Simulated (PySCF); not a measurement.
# CH7B2O2P: core binding energies at several levels of theory, part 2 of 4

PySCF 2.14.0. Atoms count from 0.

### Step 5. X-ray photoelectron lines: PBE0, X2C

Job settings and geometry (Å):

```
{"job": {"kind": "xps", "xc": "PBE0"}, "charge": 0, "multiplicity": 1}
B     -1.832197    -1.894923    -0.746802
O     -0.693711    -1.267527    -0.374036
B     -0.423583     0.086608    -0.273533
P     -1.802424     1.445567    -0.360597
O      0.855442     0.492848    -0.199352
C      1.963305    -0.379324    -0.213794
H     -1.852914    -3.102635    -0.689727
H     -2.788621    -1.254656    -1.129809
H     -2.652190     0.889271     0.639167
H     -1.143806     2.359021     0.510983
H      2.465682    -0.340146     0.764894
H      1.666817    -1.417241    -0.423283
H      2.672690    -0.037645    -0.981526
```

Method: delta-SCF UKS PBE0, pcX-2 on the ionised atom, pcseg-1 elsewhere, spin-free X2C.

Standard output:

```text
ground state, core basis on atom 0 (B), 154 functions
  cycle   1  E = -584.24462421  |g| = 6.87e-01
  cycle   2  E = -584.11207414  |g| = 1.09e+00
  cycle   3  E = -584.33353427  |g| = 6.18e-02
  cycle   4  E = -584.33438843  |g| = 2.22e-02
  cycle   5  E = -584.33453822  |g| = 5.00e-03
  cycle   6  E = -584.33454641  |g| = 1.54e-03
  cycle   7  E = -584.33454509  |g| = 5.33e-04
  cycle   8  E = -584.33454547  |g| = 1.23e-04
  E(ground) = -584.33455308 Eh
hole in B 1s of atom 0
  cycle   1  E = -576.70005295  |g| = 1.16e+00
  cycle   2  E = -575.24686137  |g| = 1.67e+00
  cycle   3  E = -576.91876347  |g| = 5.15e-01
  cycle   4  E = -577.07768473  |g| = 2.13e-01
  cycle   5  E = -577.09208926  |g| = 1.68e-01
  cycle   6  E = -577.10270781  |g| = 3.26e-02
  cycle   7  E = -577.10339481  |g| = 2.76e-02
  cycle   8  E = -577.10395244  |g| = 1.84e-02
  cycle   9  E = -577.10455961  |g| = 1.01e-02
  cycle  10  E = -577.10478112  |g| = 4.79e-03
  cycle  11  E = -577.10479760  |g| = 2.26e-03
  cycle  12  E = -577.10480181  |g| = 1.38e-03
  cycle  13  E = -577.10480383  |g| = 5.43e-04
  cycle  14  E = -577.10480410  |g| = 1.75e-04
  E(ion) = -577.10477794 Eh   <S^2> = 0.9965   hole on atom = 1.000   binding energy = 196.732 eV
ground state, core basis on atom 1 (O), 154 functions
  cycle   1  E = -584.36703196  |g| = 9.16e-02
  cycle   2  E = -584.36683330  |g| = 4.44e-02
  cycle   3  E = -584.36681141  |g| = 4.66e-02
  cycle   4  E = -584.36718167  |g| = 2.37e-03
  cycle   5  E = -584.36718281  |g| = 6.97e-04
  cycle   6  E = -584.36718376  |g| = 1.05e-04
  E(ground) = -584.36721880 Eh
hole in O 1s of atom 1
  cycle   1  E = -563.76138095  |g| = 2.24e+00
  cycle   2  E = -563.49066267  |g| = 2.07e+00
  cycle   3  E = -564.53821843  |g| = 3.59e-01
  cycle   4  E = -564.55789612  |g| = 2.63e-01
  cycle   5  E = -564.58528987  |g| = 4.36e-02
  cycle   6  E = -564.58598474  |g| = 1.39e-02
  cycle   7  E = -564.58610395  |g| = 1.90e-03
  cycle   8  E = -564.58610531  |g| = 7.56e-04
  cycle   9  E = -564.58610569  |g| = 2.45e-04
  E(ion) = -564.58610198 Eh   <S^2> = 0.7577   hole on atom = 1.000   binding energy = 538.272 eV
ground state, core basis on atom 2 (B), 154 functions
  cycle   1  E = -584.33742492  |g| = 7.73e-02
  cycle   2  E = -584.33640562  |g| = 9.86e-02
  cycle   3  E = -584.33811964  |g| = 1.41e-02
  cycle   4  E = -584.33814925  |g| = 6.39e-03
  cycle   5  E = -584.33815726  |g| = 8.46e-04
  cycle   6  E = -584.33815709  |g| = 1.53e-04
  E(ground) = -584.33819742 Eh
hole in B 1s of atom 2
  cycle   1  E = -576.67604810  |g| = 1.19e+00
  cycle   2  E = -575.60064661  |g| = 1.72e+00
  cycle   3  E = -576.99958863  |g| = 3.80e-01
  cycle   4  E = -577.07598674  |g| = 1.85e-01
  cycle   5  E = -577.09116795  |g| = 9.43e-02
  cycle   6  E = -577.09438161  |g| = 2.03e-02
  cycle   7  E = -577.09454843  |g| = 1.11e-02
  cycle   8  E = -577.09460416  |g| = 2.66e-03
  cycle   9  E = -577.09461531  |g| = 1.28e-03
  cycle  10  E = -577.09461912  |g| = 5.32e-04
  cycle  11  E = -577.09461944  |g| = 2.37e-04
  E(ion) = -577.09468588 Eh   <S^2> = 0.7738   hole on atom = 1.000   binding energy = 197.106 eV
ground state, core basis on atom 3 (P), 165 functions
  cycle   1  E = -584.43288554  |g| = 2.42e-01
  cycle   2  E = -584.43294873  |g| = 2.79e-02
  cycle   3  E = -584.43291752  |g| = 2.58e-02
  cycle   4  E = -584.43302377  |g| = 7.30e-03
  cycle   5  E = -584.43303261  |g| = 7.61e-04
  cycle   6  E = -584.43303211  |g| = 1.42e-04
  E(ground) = -584.43296038 Eh
hole in P 1s of atom 3
  cycle   1  E = -504.38463053  |g| = 4.75e+00
  cycle   2  E = -504.89375290  |g| = 1.92e+00
  cycle   3  E = -505.36667653  |g| = 5.73e-01
  cycle   4  E = -505.49122034  |g| = 2.62e-01
  cycle   5  E = -505.51821757  |g| = 8.63e-02
  cycle   6  E = -505.52118099  |g| = 8.72e-03
  cycle   7  E = -505.52121901  |g| = 3.35e-03
  cycle   8  E = -505.52122430  |g| = 8.84e-04
  cycle   9  E = -505.52122479  |g| = 4.12e-04
  E(ion) = -505.52106826 Eh   <S^2> = 0.7518   hole on atom = 1.000   binding energy = 2147.302 eV
hole in P 2p of atom 3
  cycle   1  E = -579.05842153  |g| = 1.36e+00
  cycle   2  E = -579.14561452  |g| = 9.76e-01
  cycle   3  E = -579.41742011  |g| = 1.86e-01
  cycle   4  E = -579.42946356  |g| = 1.09e-01
  cycle   5  E = -579.43366692  |g| = 2.39e-02
  cycle   6  E = -579.43394540  |g| = 3.75e-03
  cycle   7  E = -579.43395104  |g| = 1.45e-03
  cycle   8  E = -579.43395200  |g| = 7.64e-04
  cycle   9  E = -579.43395289  |g| = 1.76e-04
  E(ion) = -579.43377269 Eh   <S^2> = 0.7526   hole on atom = 1.002   binding energy = 136.035 eV
  2p3/2 = 135.803 eV   2p1/2 = 136.685 eV
ground state, core basis on atom 4 (O), 154 functions
  cycle   1  E = -584.36754152  |g| = 9.04e-02
  cycle   2  E = -584.36740224  |g| = 3.97e-02
  cycle   3  E = -584.36734837  |g| = 4.41e-02
  cycle   4  E = -584.36767622  |g| = 2.54e-03
  cycle   5  E = -584.36767782  |g| = 7.90e-04
  cycle   6  E = -584.36767750  |g| = 1.50e-04
  E(ground) = -584.36767614 Eh
hole in O 1s of atom 4
  cycle   1  E = -563.76482310  |g| = 2.24e+00
  cycle   2  E = -563.44089413  |g| = 2.10e+00
  cycle   3  E = -564.54641229  |g| = 3.39e-01
  cycle   4  E = -564.57692409  |g| = 1.63e-01
  cycle   5  E = -564.59067692  |g| = 3.67e-02
  cycle   6  E = -564.59106463  |g| = 1.33e-02
  cycle   7  E = -564.59115546  |g| = 2.40e-03
  cycle   8  E = -564.59115860  |g| = 8.08e-04
  cycle   9  E = -564.59115852  |g| = 2.44e-04
  E(ion) = -564.59117277 Eh   <S^2> = 0.7580   hole on atom = 1.000   binding energy = 538.146 eV
ground state, core basis on atom 5 (C), 154 functions
  cycle   1  E = -584.33874813  |g| = 8.10e-02
  cycle   2  E = -584.33779080  |g| = 9.30e-02
  cycle   3  E = -584.33925819  |g| = 2.11e-02
  cycle   4  E = -584.33933463  |g| = 5.46e-03
  cycle   5  E = -584.33934071  |g| = 7.44e-04
  cycle   6  E = -584.33934174  |g| = 1.46e-04
  E(ground) = -584.33952592 Eh
hole in C 1s of atom 5
  cycle   1  E = -573.06257724  |g| = 1.50e+00
  cycle   2  E = -571.13982955  |g| = 2.24e+00
  cycle   3  E = -573.34269191  |g| = 7.41e-01
  cycle   4  E = -573.56144494  |g| = 3.52e-01
  cycle   5  E = -573.60412923  |g| = 9.39e-02
  cycle   6  E = -573.60736607  |g| = 3.01e-02
  cycle   7  E = -573.60776136  |g| = 1.10e-02
  cycle   8  E = -573.60780850  |g| = 2.90e-03
  cycle   9  E = -573.60781587  |g| = 9.74e-04
  cycle  10  E = -573.60781692  |g| = 3.63e-04
  E(ion) = -573.60806298 Eh   <S^2> = 0.7650   hole on atom = 1.000   binding energy = 292.018 eV
```

It took 64 s on 1 thread of Arm Neoverse V1, shared host; peak memory 0.71 GiB.

Binding energies by hole, beside the orbital energy of the ground state; the difference holds orbital relaxation and, for a density functional, its self-interaction error:

```tsv
hole	stands for	environment	ΔSCF (eV; 2p as the shell's mean)	−ε (eV)	⟨S²⟩
B1s on B0	B0	boron bonded to O, 2 H	196.73 (doubtful)	185.7	0.996
O1s on O1	O1	oxygen bonded to 2 B	538.27	523.9	0.758
B1s on B2	B2	boron bonded to 2 O, P	197.11	186.4	0.774
P1s on P3	P3	phosphorus bonded to B, 2 H	2147.30	2106.1	0.752
P2p on P3	P3	phosphorus bonded to B, 2 H	136.10	128.6	0.753
O1s on O4	O4	oxygen bonded to C, B	538.15	523.8	0.758
C1s on C5	C5	methyl carbon bonded to O	292.02	279.9	0.765
```

Doubtful: the ion did not converge, its hole moved, or its ⟨S²⟩ is well above 0.75.

With the spin-orbit splitting: P3 2p3/2 135.80, 2p1/2 136.69 eV. The table gives each 2p level as the mean over the whole 2p shell (two parts 2p3/2, one part 2p1/2), which differs a little from the single hole in the log.

### Step 6. X-ray photoelectron lines: PBE, X2C

The job, as its differences from that of step 5:

```diff
@@ -1,2 +1,2 @@
-{"job": {"kind": "xps", "xc": "PBE0"}, "charge": 0, "multiplicity": 1}
+{"job": {"kind": "xps", "xc": "PBE"}, "charge": 0, "multiplicity": 1}
 B     -1.832197    -1.894923    -0.746802
```

With the program's defaults for keys left out, this is: delta-SCF UKS PBE, pcX-2 on the ionised atom, pcseg-1 elsewhere, spin-free X2C.

Standard output:

```text
ground state, core basis on atom 0 (B), 154 functions
  cycle   1  E = -584.16510116  |g| = 7.94e-01
  cycle   2  E = -583.61495404  |g| = 1.82e+00
  cycle   3  E = -584.28074746  |g| = 1.67e-01
  cycle   4  E = -584.28801510  |g| = 6.38e-02
  cycle   5  E = -584.28895036  |g| = 3.23e-02
  cycle   6  E = -584.28913703  |g| = 1.18e-02
  cycle   7  E = -584.28916343  |g| = 2.71e-03
  cycle   8  E = -584.28916658  |g| = 5.57e-04
  cycle   9  E = -584.28916644  |g| = 1.36e-04
  E(ground) = -584.28916304 Eh
hole in B 1s of atom 0
  cycle   1  E = -576.66793864  |g| = 1.16e+00
  cycle   2  E = -574.61693630  |g| = 2.05e+00
  cycle   3  E = -576.86776970  |g| = 5.85e-01
  cycle   4  E = -576.83208326  |g| = 6.33e-01
  cycle   5  E = -577.05717184  |g| = 2.08e-01
  cycle   6  E = -577.07348299  |g| = 1.25e-01
  cycle   7  E = -577.06517490  |g| = 1.44e-01
  cycle   8  E = -577.04603515  |g| = 1.90e-01
  cycle   9  E = -577.04248110  |g| = 1.98e-01
  cycle  10  E = -577.04692728  |g| = 1.89e-01
  cycle  11  E = -577.04685613  |g| = 1.89e-01
  cycle  12  E = -577.04420283  |g| = 1.95e-01
  cycle  13  E = -577.04185175  |g| = 2.00e-01
  cycle  14  E = -577.07811908  |g| = 8.56e-02
  cycle  15  E = -577.08177338  |g| = 6.14e-02
  cycle  16  E = -577.08580549  |g| = 4.37e-03
  cycle  17  E = -577.08577743  |g| = 6.27e-03
  cycle  18  E = -577.08582093  |g| = 7.84e-04
  cycle  19  E = -577.08581803  |g| = 1.66e-03
  cycle  20  E = -577.08582090  |g| = 4.34e-04
  E(ion) = -577.08576489 Eh   <S^2> = 1.0400   hole on atom = 1.000   binding energy = 196.014 eV
ground state, core basis on atom 1 (O), 154 functions
  cycle   1  E = -584.32048147  |g| = 1.15e-01
  cycle   2  E = -584.31950211  |g| = 8.20e-02
  cycle   3  E = -584.31920178  |g| = 9.28e-02
  cycle   4  E = -584.32072516  |g| = 7.65e-03
  cycle   5  E = -584.32073845  |g| = 2.24e-03
  cycle   6  E = -584.32073984  |g| = 3.83e-04
  E(ground) = -584.32076711 Eh
hole in O 1s of atom 1
  cycle   1  E = -563.72242269  |g| = 2.26e+00
  cycle   2  E = -561.52789942  |g| = 2.77e+00
  cycle   3  E = -564.05486558  |g| = 9.06e-01
  cycle   4  E = -564.40939011  |g| = 5.88e-01
  cycle   5  E = -564.50530256  |g| = 3.03e-01
  cycle   6  E = -564.54506337  |g| = 8.21e-02
  cycle   7  E = -564.54927436  |g| = 2.46e-02
  cycle   8  E = -564.54963941  |g| = 6.15e-03
  cycle   9  E = -564.54965978  |g| = 1.71e-03
  cycle  10  E = -564.54966164  |g| = 2.90e-04
  E(ion) = -564.54964484 Eh   <S^2> = 0.7564   hole on atom = 1.000   binding energy = 538.000 eV
ground state, core basis on atom 2 (B), 154 functions
  cycle   1  E = -584.29121950  |g| = 8.91e-02
  cycle   2  E = -584.28804739  |g| = 1.49e-01
  cycle   3  E = -584.29197596  |g| = 2.62e-02
  cycle   4  E = -584.29204828  |g| = 1.58e-02
  cycle   5  E = -584.29211367  |g| = 2.23e-03
  cycle   6  E = -584.29211270  |g| = 5.71e-04
  cycle   7  E = -584.29211359  |g| = 6.63e-05
  E(ground) = -584.29217240 Eh
hole in B 1s of atom 2
  cycle   1  E = -576.64466285  |g| = 1.20e+00
  cycle   2  E = -574.55669575  |g| = 2.20e+00
  cycle   3  E = -576.91389160  |g| = 4.94e-01
  cycle   4  E = -576.90537752  |g| = 5.59e-01
  cycle   5  E = -577.06375167  |g| = 1.29e-01
  cycle   6  E = -577.06875038  |g| = 6.58e-02
  cycle   7  E = -577.07016344  |g| = 3.37e-02
  cycle   8  E = -577.07062882  |g| = 4.15e-03
  cycle   9  E = -577.07064174  |g| = 1.48e-03
  cycle  10  E = -577.07064299  |g| = 4.15e-04
  E(ion) = -577.07072653 Eh   <S^2> = 0.7721   hole on atom = 1.000   binding energy = 196.506 eV
ground state, core basis on atom 3 (P), 165 functions
  cycle   1  E = -584.38808335  |g| = 3.10e-01
  cycle   2  E = -584.38805976  |g| = 4.76e-02
  cycle   3  E = -584.38762234  |g| = 6.10e-02
  cycle   4  E = -584.38828149  |g| = 1.91e-02
  cycle   5  E = -584.38834479  |g| = 4.05e-03
  cycle   6  E = -584.38834867  |g| = 8.46e-04
  cycle   7  E = -584.38834776  |g| = 3.06e-04
  E(ground) = -584.38823452 Eh
hole in P 1s of atom 3
  cycle   1  E = -504.37685221  |g| = 4.79e+00
  cycle   2  E = -501.74921936  |g| = 3.06e+00
  cycle   3  E = -493.28495463  |g| = 2.93e+00
  cycle   4  E = -505.30554886  |g| = 6.52e-01
  cycle   5  E = -503.89516792  |g| = 1.12e+00
  cycle   6  E = -505.47486557  |g| = 2.95e-01
  cycle   7  E = -505.50621862  |g| = 1.94e-01
  cycle   8  E = -505.52072394  |g| = 6.66e-02
  cycle   9  E = -505.52283349  |g| = 1.70e-02
  cycle  10  E = -505.52294948  |g| = 5.38e-03
  cycle  11  E = -505.52296077  |g| = 2.97e-03
  cycle  12  E = -505.52296663  |g| = 9.44e-04
  cycle  13  E = -505.52296651  |g| = 3.04e-04
  E(ion) = -505.52273534 Eh   <S^2> = 0.7513   hole on atom = 1.000   binding energy = 2146.040 eV
hole in P 2p of atom 3
  cycle   1  E = -579.02429859  |g| = 1.37e+00
  cycle   2  E = -577.86933521  |g| = 1.78e+00
  cycle   3  E = -579.23537805  |g| = 5.39e-01
  cycle   4  E = -579.36268818  |g| = 3.24e-01
  cycle   5  E = -579.39418454  |g| = 1.36e-01
  cycle   6  E = -579.40289870  |g| = 3.48e-02
  cycle   7  E = -579.40330588  |g| = 2.09e-02
  cycle   8  E = -579.40346923  |g| = 4.43e-03
  cycle   9  E = -579.40347754  |g| = 1.27e-03
  cycle  10  E = -579.40347816  |g| = 3.69e-04
  E(ion) = -579.40321423 Eh   <S^2> = 0.7516   hole on atom = 1.002   binding energy = 135.649 eV
  2p3/2 = 135.427 eV   2p1/2 = 136.320 eV
ground state, core basis on atom 4 (O), 154 functions
  cycle   1  E = -584.32093359  |g| = 1.14e-01
  cycle   2  E = -584.32007489  |g| = 7.79e-02
  cycle   3  E = -584.31971777  |g| = 9.11e-02
  cycle   4  E = -584.32116390  |g| = 8.49e-03
  cycle   5  E = -584.32118446  |g| = 2.10e-03
  cycle   6  E = -584.32118456  |g| = 6.69e-04
  cycle   7  E = -584.32118607  |g| = 1.10e-04
  E(ground) = -584.32118194 Eh
hole in O 1s of atom 4
  cycle   1  E = -563.72444878  |g| = 2.25e+00
  cycle   2  E = -560.23663621  |g| = 3.09e+00
  cycle   3  E = -561.45596643  |g| = 1.56e+00
  cycle   4  E = -564.09463829  |g| = 8.55e-01
  cycle   5  E = -564.46621853  |g| = 4.16e-01
  cycle   6  E = -564.52353504  |g| = 2.65e-01
  cycle   7  E = -564.55298760  |g| = 4.06e-02
  cycle   8  E = -564.55366396  |g| = 1.66e-02
  cycle   9  E = -564.55382398  |g| = 6.65e-03
  cycle  10  E = -564.55384340  |g| = 2.60e-03
  cycle  11  E = -564.55384833  |g| = 9.70e-04
  cycle  12  E = -564.55384780  |g| = 1.82e-04
  E(ion) = -564.55386710 Eh   <S^2> = 0.7565   hole on atom = 1.000   binding energy = 537.896 eV
ground state, core basis on atom 5 (C), 154 functions
  cycle   1  E = -584.29317281  |g| = 9.42e-02
  cycle   2  E = -584.29041509  |g| = 1.37e-01
  cycle   3  E = -584.29354111  |g| = 4.07e-02
  cycle   4  E = -584.29381454  |g| = 1.42e-02
  cycle   5  E = -584.29386152  |g| = 2.12e-03
  cycle   6  E = -584.29386125  |g| = 5.17e-04
  cycle   7  E = -584.29386187  |g| = 5.83e-05
  E(ground) = -584.29408633 Eh
hole in C 1s of atom 5
  cycle   1  E = -573.02943957  |g| = 1.51e+00
  cycle   2  E = -569.96456773  |g| = 2.68e+00
  cycle   3  E = -573.05830184  |g| = 1.04e+00
  cycle   4  E = -573.46191038  |g| = 5.57e-01
  cycle   5  E = -573.56362439  |g| = 1.70e-01
  cycle   6  E = -573.57506495  |g| = 7.70e-02
  cycle   7  E = -573.57787317  |g| = 2.58e-02
  cycle   8  E = -573.57812397  |g| = 5.86e-03
  cycle   9  E = -573.57814413  |g| = 1.40e-03
  cycle  10  E = -573.57814541  |g| = 5.57e-04
  cycle  11  E = -573.57814541  |g| = 3.02e-04
  E(ion) = -573.57845434 Eh   <S^2> = 0.7628   hole on atom = 1.000   binding energy = 291.587 eV
```

Run time: 35 s. Hardware: 1 thread of Arm Neoverse V1, shared host; peak memory 0.59 GiB.

Binding energies by hole, beside the orbital energy of the ground state; the difference holds orbital relaxation and, for a density functional, its self-interaction error:

```tsv
hole	stands for	environment	ΔSCF (eV; 2p as the shell's mean)	−ε (eV)	⟨S²⟩
B1s on B0	B0	boron bonded to O, 2 H	196.01 (doubtful)	178.0	1.040
O1s on O1	O1	oxygen bonded to 2 B	538.00	511.5	0.756
B1s on B2	B2	boron bonded to 2 O, P	196.51	178.7	0.772
P1s on P3	P3	phosphorus bonded to B, 2 H	2146.04	2081.1	0.751
P2p on P3	P3	phosphorus bonded to B, 2 H	135.72	122.5	0.752
O1s on O4	O4	oxygen bonded to C, B	537.90	511.5	0.756
C1s on C5	C5	methyl carbon bonded to O	291.59	270.6	0.763
```

Doubtful: the ion did not converge, its hole moved, or its ⟨S²⟩ is well above 0.75.

With the spin-orbit splitting: P3 2p3/2 135.43, 2p1/2 136.32 eV. The table gives each 2p level as the mean over the whole 2p shell (two parts 2p3/2, one part 2p1/2), which differs a little from the single hole in the log.

(Part 2 of 4 ends here.)
